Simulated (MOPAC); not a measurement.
# C3H5F3O (SMILES CCOC(F)(F)F) at MNDOD

What is the vertical ionisation energy of C3H5F3O at MNDOD? 

The results are computed with MOPAC 23.2.5.

2 further runs of the same task are left out: 2 set aside as unsound or not needed.

### 1 The system as given

C3H5F3O: 12 atoms, total charge 0, spin state singlet. As SMILES, `CCOC(F)(F)F`. Geometry: optimised at MNDOD. This is one conformer, not always the lowest.

Bond lengths: C1–C2 1.541 Å, C2–O3 1.414 Å, O3–C4 1.392 Å, C4–F5 1.351 Å, C4–F6 1.351 Å, C4–F7 1.347 Å, C1–H8 1.109 Å, C1–H9 1.108 Å, C1–H10 1.108 Å, C2–H11 1.121 Å, C2–H12 1.120 Å. Some angles: C1–C2–O3 108.6°, C2–O3–C4 124.9°, O3–C4–F5 112.1°, O3–C4–F6 112.2°, O3–C4–F7 107.0°, F5–C4–F6 108.2°, F5–C4–F7 108.6°, F6–C4–F7 108.6°, C1–C2–H11 109.7°, C1–C2–H12 109.7°.

### 2 Vibrational wavenumbers at MNDOD

calc.mop reads:

```
MNDOD SINGLET FORCE THERMO THREADS=1 AUX(PRECISION=6)
C3H5F3O, MNDOD

C     -0.081771 +1    -1.880321 +1     0.106136 +1
C      0.075312 +1    -0.471222 +1    -0.496850 +1
O     -0.092663 +1     0.481234 +1     0.534978 +1
C     -0.002570 +1     1.860547 +1     0.368552 +1
F      1.223948 +1     2.242578 +1    -0.050536 +1
F     -0.915012 +1     2.328927 +1    -0.511192 +1
F     -0.239052 +1     2.419289 +1     1.570647 +1
H      0.051641 +1    -2.628086 +1    -0.702382 +1
H     -1.085932 +1    -2.031649 +1     0.548992 +1
H      0.676680 +1    -2.083574 +1     0.887702 +1
H     -0.684237 +1    -0.320521 +1    -1.306761 +1
H      1.085651 +1    -0.374400 +1    -0.971524 +1
```

Launch:

```sh
$ mopac calc.mop
```

calc.out, cut to the lines that bear on the results:

```text
MOPAC v23.2.5
MNDOD CALCULATION RESULTS
[...]
           Empirical Formula: C3 H5 O F3  =    12 atoms
      MOLECULAR POINT GROUP   :   Cs
[...]
 DIPOLE           X         Y         Z       TOTAL
 POINT-CHG.    -1.817    -1.840    -0.013     2.586
 HYBRID         0.267    -0.322     0.004     0.418
 SUM           -1.550    -2.161    -0.008     2.660
          GRADIENT NORM =   0.11049
[...]
         ENERGY IS NOT MEANINGFULL. ZERO POINT ENERGY PRINTED
[...]
 FREQUENCY           -23.72         C  1 -- C  2         +29.4% (-99.9%)      0.0%
[...]
 FREQUENCY            86.08         C  2 -- O  3         +22.1% (529.1%)      0.0%
[...]
 FREQUENCY          3247.06         C  2 -- H 12         +46.6% ( 67.7%)     96.8%
[...]
 FREQUENCY          3272.17         C  1 -- H  8         +65.7% ( 83.1%)     99.3%
[...]
 FREQUENCY          3275.22         C  1 -- H 10         +48.4% ( 71.6%)     97.1%
[...]
 FREQUENCY          3345.57         C  1 -- H  9         +35.0% ( 57.3%)     96.5%
[...]
   TEMP. (K)   PARTITION FUNCTION   H.O.F.    ENTHALPY  HEAT CAPACITY ENTROPY
                                   KCAL/MOL   CAL/MOLE    CAL/K/MOL  CAL/K/MOL
 298.00  VIB.     0.1355D+03                  2699.5738    17.2210    18.8141
         ROT.     0.2578D+06                   888.3052     2.9809    27.7421
         INT.     0.3493D+08                  3587.8790    20.2019    46.5562
         TRA.     0.1178D+28                  1480.5087     4.9681    40.1081
         TOT.                     -212.927    5068.3877    25.1701    86.6643
 200.00  VIB.     0.2934D+02                  1271.6314    11.9468    13.0732
         ROT.     0.1417D+06                   596.1780     2.9809    26.5534
[...]
           FORCE CONSTANT IN CARTESIAN COORDINATES (Millidynes/A)
    ATOM   CHEMICAL       X               Y               Z
   NUMBER   SYMBOL  FORCE CONSTANT  FORCE CONSTANT  FORCE CONSTANT
      1       C        8.777046        9.217688        9.111913
      2       C        9.357040       10.153750        8.841225
      3       O        9.757279        9.771208        1.510153
      4       C       12.551304       14.007353       13.326596
      5       F        3.362510        2.253631        7.811541
      6       F        3.391727        2.186342        7.849614
      7       F        1.318907       11.500187        1.343656
      8       H        1.355766        5.481709        0.695145
      9       H        1.541633        1.817580        4.199012
     10       H        1.554074        1.765770        4.238381
[...]
 * JOB ENDED NORMALLY *
[...]
```

Wall time 0.18 s (1 thread of Arm Neoverse V1, shared host).

### 3 The doublet cation: a single-point energy at MNDOD

calc.mop reads:

```
MNDOD CHARGE=1 DISP 1SCF DOUBLET UHF AUX(PRECISION=9) THREADS=1
C3H5F3O energy

C -0.081771 1 -1.880321 1 0.106136 1
C 0.075312 1 -0.471222 1 -0.496850 1
O -0.092663 1 0.481234 1 0.534978 1
C -0.002570 1 1.860547 1 0.368552 1
F 1.223948 1 2.242578 1 -0.050536 1
F -0.915012 1 2.328927 1 -0.511192 1
F -0.239052 1 2.419289 1 1.570647 1
H 0.051641 1 -2.628086 1 -0.702382 1
H -1.085932 1 -2.031649 1 0.548992 1
H 0.676680 1 -2.083574 1 0.887702 1
H -0.684237 1 -0.320521 1 -1.306761 1
H 1.085651 1 -0.374400 1 -0.971524 1
```

Launch:

```sh
$ mopac calc.mop
```

calc.out, cut to the lines that bear on the results:

```text
MOPAC v23.2.5
MNDOD CALCULATION RESULTS
[...]
           Empirical Formula: C3 H5 O F3  =    12 atoms
      MOLECULAR POINT GROUP   :   Cs
[...]
     SCF FIELD WAS ACHIEVED
[...]
                              SUM =         65.17714 KCAL/MOL = FINAL HEAT OF FORMATION
          TOTAL ENERGY            =      -2204.69442 EV
          ELECTRONIC ENERGY       =      -7014.14428 EV
          CORE-CORE REPULSION     =       4809.44986 EV
          COSMO AREA              =        131.83 SQUARE ANGSTROMS
          COSMO VOLUME            =        117.13 CUBIC ANGSTROMS
          IONIZATION POTENTIAL    =         18.963309 EV
          ALPHA SOMO LUMO (EV)    =        -18.963 -6.271
          BETA  SOMO LUMO (EV)    =        -19.004-11.362
          NO. OF ALPHA ELECTRONS  =         22
          NO. OF BETA  ELECTRONS  =         21
          MOLECULAR WEIGHT        =        114.0671         POINT GROUP:  Cs
[...]
              NET ATOMIC CHARGES AND DIPOLE CONTRIBUTIONS
  ATOM NO.   TYPE          CHARGE      No. of ELECS.   s-Pop       p-Pop
    1          C          -0.018116        4.0181     1.23110     2.78702
    2          C           0.083171        3.9168     1.26801     2.64882
    3          O           0.034663        5.9653     1.82216     4.14318
    4          C           0.729570        3.2704     1.11227     2.15816
    5          F          -0.158203        7.1582     1.89823     5.25997
    6          F          -0.158864        7.1589     1.89820     5.26066
    7          F          -0.134078        7.1341     1.89646     5.23761
    8          H           0.072363        0.9276     0.92764
    9          H           0.073663        0.9263     0.92634
   10          H           0.074128        0.9259     0.92587
   11          H           0.202748        0.7973     0.79725
   12          H           0.198954        0.8010     0.80105
 DIPOLE           X         Y         Z       TOTAL
 POINT-CHG.     0.190    -6.860    -2.436     7.282
 HYBRID         0.066     0.129    -0.316     0.348
 SUM            0.256    -6.732    -2.752     7.277
[...]
                    (S**2)  =    0.756178
[...]
 * JOB ENDED NORMALLY *
[...]
```

It took 0.04 s on 1 thread of Arm Neoverse V1, shared host.

### 4 Summary of results

Level: MNDOD.

| quantity | value |
| --- | --- |
| run 2, MNDOD: heat of formation | -212.9 kcal/mol |
| run 2, MNDOD: lowest harmonic wavenumber | 24i cm⁻¹ (imaginary) |
| run 2, MNDOD: highest harmonic wavenumber | 3346 cm⁻¹ |
| doublet cation: total energy | -81.02103 Eh |
| doublet cation: HOMO energy (over α and β) | -18.96 eV |
| doublet cation: heat of formation | 65.2 kcal/mol |
| doublet cation: ⟨S²⟩ | 0.756 |
| vertical ionisation energy (to the doublet cation) | 12.060 eV |

The vertical ionisation energy comes to 12.06 eV (278 kcal/mol). 1 mode is imaginary (lowest 24i cm⁻¹); so small a value may be numerical noise or a very soft motion.
